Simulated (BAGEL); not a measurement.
# C2H7NSi (SMILES C=C[SiH2]N): HF/cc-pVDZ (density fitting with cc-pvqz-jkfit)

What is the energy change on altering one bond length of C2H7NSi at HF/cc-pVDZ (density fitting with cc-pvqz-jkfit)? 

Program for the calculation: BAGEL 1.2.2.

1 further run of the same task is left out (set aside as unsound or not needed).

## 1. The molecule

The species is C2H7NSi (11 atoms), meant as a singlet with charge 0. SMILES: `C=C[SiH2]N`. Geometry: relaxed at PBE0-D4/def2-TZVP. This is one conformer, not always the lowest.

Bond lengths: C1–C2 1.330 Å, C2–Si3 1.865 Å, Si3–N4 1.715 Å, C1–H5 1.087 Å, C1–H6 1.087 Å, C2–H7 1.091 Å, Si3–H8 1.488 Å, Si3–H9 1.488 Å, N4–H10 1.006 Å, N4–H11 1.006 Å. Some angles: C1–C2–Si3 123.1°, C2–Si3–N4 114.9°, C1–C2–H7 118.1°, Si3–C2–H7 118.8°, C2–C1–H5 122.6°, C2–C1–H6 121.2°, C2–Si3–H8 108.4°, C2–Si3–H9 108.4°, N4–Si3–H8 107.9°, N4–Si3–H9 108.0°.

## 2. A single-point energy at HF/cc-pVDZ (density fitting with cc-pvqz-jkfit)

The input, calc.json:

```json
{ "bagel": [

{
  "title": "molecule",
  "basis": "cc-pvdz.json",
  "df_basis": "cc-pvqz-jkfit",
  "angstrom": true,
  "geometry": [
    { "atom": "C", "xyz": [      -0.676100,       1.337000,      -0.945000 ] },
    { "atom": "C", "xyz": [       0.089300,       1.208600,       0.135100 ] },
    { "atom": "Si", "xyz": [       0.596500,      -0.444500,       0.832600 ] },
    { "atom": "N", "xyz": [       0.002900,      -1.803700,      -0.028600 ] },
    { "atom": "H", "xyz": [      -0.967100,       2.304600,      -1.344700 ] },
    { "atom": "H", "xyz": [      -1.046800,       0.465600,      -1.479100 ] },
    { "atom": "H", "xyz": [       0.433000,       2.116700,       0.631600 ] },
    { "atom": "H", "xyz": [       0.099500,      -0.536600,       2.232600 ] },
    { "atom": "H", "xyz": [       2.083200,      -0.516700,       0.836000 ] },
    { "atom": "H", "xyz": [       0.404900,      -2.086000,      -0.906300 ] },
    { "atom": "H", "xyz": [      -0.953800,      -2.102100,       0.056300 ] }
  ]
},

{
  "title": "hf"
},

{
  "title": "print",
  "file": "orbitals.molden",
  "orbitals": true
}

]}
```

The basis set cc-pVDZ is read from a file made from the Basis Set Exchange's data (not shown).

On the command line:

```bash
$ BAGEL_NUM_THREADS=1 BAGEL calc.json > calc.out
```

The program printed:

```text
* using 1 threads per process

  ===============================================================
  ===============================================================

  *** Geometry ***

  { "atom" : "C", "xyz" : [     -1.277644,      2.526564,     -1.785791 ] },
  { "atom" : "C", "xyz" : [      0.168753,      2.283923,      0.255302 ] },
  { "atom" : "Si", "xyz" : [      1.127222,     -0.839983,      1.573386 ] },
  { "atom" : "N", "xyz" : [      0.005480,     -3.408499,     -0.054046 ] },
  { "atom" : "H", "xyz" : [     -1.827554,      4.355063,     -2.541115 ] },
  { "atom" : "H", "xyz" : [     -1.978165,      0.879856,     -2.795094 ] },
  { "atom" : "H", "xyz" : [      0.818251,      3.999983,      1.193551 ] },
  { "atom" : "H", "xyz" : [      0.188028,     -1.014027,      4.219003 ] },
  { "atom" : "H", "xyz" : [      3.936677,     -0.976421,      1.579811 ] },
  { "atom" : "H", "xyz" : [      0.765150,     -3.941969,     -1.712659 ] },
  { "atom" : "H", "xyz" : [     -1.802421,     -3.972393,      0.106392 ] },

  Number of auxiliary basis functions:      823

  Since a DF basis is specified, we compute 2- and 3-index integrals:
    o Being stored without compression. Storage requirement is 0.059 GB

  Number of basis functions:       95
  Number of electrons      :       40

    * METHOD: MOLECULE                             0.57

  *** RHF ***

  === Nuclear Repulsion ===
   159.2932278697

      * DIIS with orbital gradients will be used.

  === RHF iteration (cc-pvdz.json) ===
      0       -422.96274102          0.01647931           0.12
      1       -423.14358870          0.00888935           0.16
      2       -423.19739512          0.00145360           0.11
      3       -423.19923435          0.00035477           0.11
      4       -423.19931756          0.00006946           0.11
      5       -423.19932221          0.00001869           0.10
      6       -423.19932257          0.00000856           0.10
      7       -423.19932264          0.00000237           0.10
      8       -423.19932265          0.00000090           0.10
      9       -423.19932265          0.00000029           0.11
     10       -423.19932265          0.00000010           0.11
     11       -423.19932265          0.00000005           0.11
     12       -423.19932265          0.00000002           0.12
     13       -423.19932265          0.00000001           0.11
    * SCF iteration converged.

    * Permanent dipole moment:
           (    0.343208,     0.042270,     0.486312) a.u.

    * METHOD: HF                                   1.78

    * METHOD: PRINT                                0.01

  ===============================================================
```

Wall time 2.6 s (1 thread of Intel Xeon 6975P-C (Granite Rapids), shared host); peak memory 0.2 GiB.

## 3. The distorted shape at the same level

The input, calc.json:

```json
{ "bagel" : [

{
  "title" : "molecule",
  "basis" : "cc-pvdz.json",
  "df_basis" : "cc-pvqz-jkfit",
  "angstrom" : true,
  "geometry" : [
    { "atom" : "C", "xyz" : [   -0.389062,    1.426529,   -0.970473 ] },
    { "atom" : "C", "xyz" : [    0.376338,    1.298129,    0.109627 ] },
    { "atom" : "Si", "xyz" : [    0.883538,   -0.354971,    0.807127 ] },
    { "atom" : "N", "xyz" : [    0.289938,   -1.714171,   -0.054073 ] },
    { "atom" : "H", "xyz" : [   -0.680062,    2.394129,   -1.370173 ] },
    { "atom" : "H", "xyz" : [   -0.759762,    0.555129,   -1.504573 ] },
    { "atom" : "H", "xyz" : [    0.720038,    2.206229,    0.606127 ] },
    { "atom" : "H", "xyz" : [    0.386538,   -0.447071,    2.207127 ] },
    { "atom" : "H", "xyz" : [    2.370238,   -0.427171,    0.810527 ] },
    { "atom" : "H", "xyz" : [    0.691938,   -1.996471,   -0.931773 ] },
    { "atom" : "H", "xyz" : [   -0.953800,   -2.102100,    0.056300 ] }
  ]
},
{ "title" : "hf", "charge" : 0 },
{ "title" : "print", "file" : "orbitals.molden", "orbitals" : true }

]}
```

The basis set cc-pVDZ is read from a file made from the Basis Set Exchange's data (not shown).

On the command line:

```bash
$ BAGEL_NUM_THREADS=1 BAGEL calc.json > calc.out
```

The program printed:

```text
* using 1 threads per process

  ===============================================================
  ===============================================================

  *** Geometry ***

  { "atom" : "C", "xyz" : [     -0.735221,      2.695749,     -1.833928 ] },
  { "atom" : "C", "xyz" : [      0.711176,      2.453108,      0.207165 ] },
  { "atom" : "Si", "xyz" : [      1.669645,     -0.670798,      1.525249 ] },
  { "atom" : "N", "xyz" : [      0.547903,     -3.239314,     -0.102183 ] },
  { "atom" : "H", "xyz" : [     -1.285131,      4.524248,     -2.589252 ] },
  { "atom" : "H", "xyz" : [     -1.435742,      1.049042,     -2.843231 ] },
  { "atom" : "H", "xyz" : [      1.360675,      4.169169,      1.145414 ] },
  { "atom" : "H", "xyz" : [      0.730451,     -0.844842,      4.170866 ] },
  { "atom" : "H", "xyz" : [      4.479101,     -0.807236,      1.531674 ] },
  { "atom" : "H", "xyz" : [      1.307573,     -3.772783,     -1.760796 ] },
  { "atom" : "H", "xyz" : [     -1.802421,     -3.972393,      0.106392 ] },

  Number of auxiliary basis functions:      823

  Since a DF basis is specified, we compute 2- and 3-index integrals:
    o Being stored without compression. Storage requirement is 0.059 GB

  Number of basis functions:       95
  Number of electrons      :       40

    * METHOD: MOLECULE                             0.58

  *** RHF ***

  === Nuclear Repulsion ===
   158.0065948778

      * DIIS with orbital gradients will be used.

  === RHF iteration (cc-pvdz.json) ===
      0       -422.90317925          0.01641671           0.11
      1       -423.07967427          0.00964602           0.10
      2       -423.14704467          0.00159153           0.15
      3       -423.14940689          0.00046661           0.11
      4       -423.14957477          0.00009717           0.11
      5       -423.14958649          0.00002908           0.11
      6       -423.14958766          0.00001393           0.11
      7       -423.14958790          0.00000347           0.11
      8       -423.14958792          0.00000100           0.10
      9       -423.14958792          0.00000033           0.11
     10       -423.14958792          0.00000014           0.11
     11       -423.14958792          0.00000006           0.12
     12       -423.14958792          0.00000002           0.12
     13       -423.14958792          0.00000001           0.11
     14       -423.14958792          0.00000000           0.11
    * SCF iteration converged.

    * Permanent dipole moment:
           (    0.387175,     0.055597,     0.479611) a.u.

    * METHOD: HF                                   1.88

    * METHOD: PRINT                                0.01

  ===============================================================
```

Run time: 2.8 s. Hardware: 1 thread of Intel Xeon 6975P-C (Granite Rapids), shared host; peak memory 0.2 GiB.

## 4. Results

At HF/cc-pVDZ (density fitting with cc-pvqz-jkfit):

| quantity | value |
| --- | --- |
| first shape: total energy | -423.19932 Eh |
| first shape: dipole moment | 1.52 D |
| first shape: HOMO energy | -10.08 eV |
| first shape: LUMO energy | 4.04 eV |
| first shape: HOMO–LUMO gap | 14.12 eV |
| distorted shape: total energy | -423.14959 Eh |
| distorted shape: dipole moment | 1.57 D |
| distorted shape: HOMO energy | -10.06 eV |
| distorted shape: LUMO energy | 3.67 eV |
| distorted shape: HOMO–LUMO gap | 13.74 eV |
| energy change with the N4–H11 bond stretched from 1.006 to 1.307 Å | 1.353 eV |

**Reading.** With the N4–H11 bond stretched from 1.006 to 1.307 Å the energy rises by 1.35 eV (31 kcal/mol). The first shape isn't relaxed at this level, so the change isn't measured from a minimum.
